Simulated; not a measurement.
# SiGeF6: from a guess to a relaxed structure

Aim: relax a trial structure of SiGeF6 and see where it ends.

Program: an electronic-structure code. Level of theory: DFT PBE, scalar-relativistic, plane waves, PAW. These are calculated values, not measurements.

**1. The system as given**

The structure is cubic, space group Pm-3m (No. 221). The conventional cell has a = 4.731 Å, b = 4.731 Å, c = 4.731 Å, α = 90.00°, β = 90.00°, γ = 90.00°. Si (site symmetry m-3m) is surrounded by 24 F at 3.41 Å. Ge (site symmetry m-3m) is surrounded by 6 F at 1.68 Å. F (site symmetry 4mm) is surrounded by 1 F at 1.36 Å and 1 Ge at 1.68 Å.

Structure file:

```cif
data_structure
_symmetry_space_group_name_H-M 'Pm-3m'
_symmetry_Int_Tables_number 221
_cell_length_a 4.7308
_cell_length_b 4.7308
_cell_length_c 4.7308
_cell_angle_alpha 90.000
_cell_angle_beta 90.000
_cell_angle_gamma 90.000
_cell_volume 105.88
loop_
_atom_site_label
_atom_site_type_symbol
_atom_site_symmetry_multiplicity
_atom_site_Wyckoff_symbol
_atom_site_fract_x
_atom_site_fract_y
_atom_site_fract_z
_atom_site_occupancy
Si1 Si 1 b 0.50000 0.50000 0.50000 1
Ge1 Ge 1 a 0.00000 0.00000 0.00000 1
F1 F 6 e 0.64387 0.00000 0.00000 1
```

Recipe of the guess: random cell by space group and Wyckoff sites (Pm-3m, No. 221). Lengths come from tabulated atomic sizes and are only a guess.

**2. The guess as it stands, on a coarse mesh**

File input.yaml:

```yaml
crystal:
  lattice:
    - [4.73079175, 0.0, 0.0]
    - [0.0, 4.73079175, 0.0]
    - [0.0, 0.0, 4.73079175]
  atoms:
    - { symbol: Si, position: [0.5, 0.5, 0.5] }
    - { symbol: Ge, position: [0.0, 0.0, 0.0] }
    - { symbol: F, position: [0.6438749, 0.0, 0.0] }
    - { symbol: F, position: [0.3561251, 0.0, 0.0] }
    - { symbol: F, position: [0.0, 0.6438749, 0.0] }
    - { symbol: F, position: [0.0, 0.3561251, 0.0] }
    - { symbol: F, position: [0.0, 0.0, 0.6438749] }
    - { symbol: F, position: [0.0, 0.0, 0.3561251] }
basis:
  ecutwfc: 420
kpoints:
  mp_grid: { grid: [4, 4, 4] }
hamiltonian:
  xc: pbe
scf:
  occupations: { method: gaussian, width: 0.1 }
  lower_state_search: "off"
output:
  forces: true
  stress: true
  eigenvalues: true
```

Run with:

```bash
$ dft run input.yaml --threads 1 --pin off --max-ram 2048MiB --backend cpu --events-out ev --progress --plain --runs-dir out
```

Log, shortened:

```text
Warning: RAYON_NUM_THREADS=1 ignored (pool sized by the plan → 1); use --threads N
[...]
Pseudopotentials: kind: paw
Pseudopotential: Si, paw, valence charge 4, recommended cutoff 420 eV (normal), Si.paw
Pseudopotential: Ge, paw, valence charge 14, recommended cutoff 420 eV (normal), Ge.paw
Pseudopotential: F, paw, valence charge 7, recommended cutoff 420 eV (normal), F.paw
Functional definition: PBE
[...]
Crystal: 8 atoms, lattice volume = 105.877 Å³
Basis set: ecut = 420 eV, 2103 PW (Γ), exchange–correlation on 64×64×64 points (8 copies of the dense FFT grid, shifted against one another)
Bands: 38, of which v1, the nominal top of the filled ones, is band 30 counted from 1 (29 counted from 0)
Symmetry: 48 space group operations
[...]
Entropy (-TS):   -0.060751 eV (-7.594 meV/atom)
Fermi energy:    5.688138 eV
[...]
--- Forces (eV/Å), atoms counted from 1 ---
  atom   1  Si     0.00000000    -0.00000000    -0.00000000
  atom   2  Ge    -0.00000000     0.00000000     0.00000000
  atom   3  F     17.04010734     0.00000000     0.00000000
  atom   4  F    -17.04010734     0.00000000     0.00000000
  atom   5  F      0.00000000    17.04010734     0.00000000
  atom   6  F     -0.00000000   -17.04010734     0.00000000
  atom   7  F     -0.00000000     0.00000000    17.04010734
  atom   8  F      0.00000000     0.00000000   -17.04010734
[...]
--- Stress (GPa, compression-positive) ---
       81.988188       0.000000       0.000000
        0.000000      81.988188       0.000000
        0.000000       0.000000      81.988188
  P = ⅓ Tr σ = 81.9882 GPa (819.882 kbar)
--- Band table (eV; the first three rows and the last of 10) ---
[...]
```

Run time: 1.7 s. Hardware: 1 thread of Intel Xeon 6975P-C (Granite Rapids), shared host; peak memory 0.49 GiB.

The probe gives pressure 82.0 GPa, largest force 17.04 eV/Å, gap on this mesh none (metal). A guess like this is first relaxed loosely on the coarse mesh.

(Continued in part 2 of 4.)
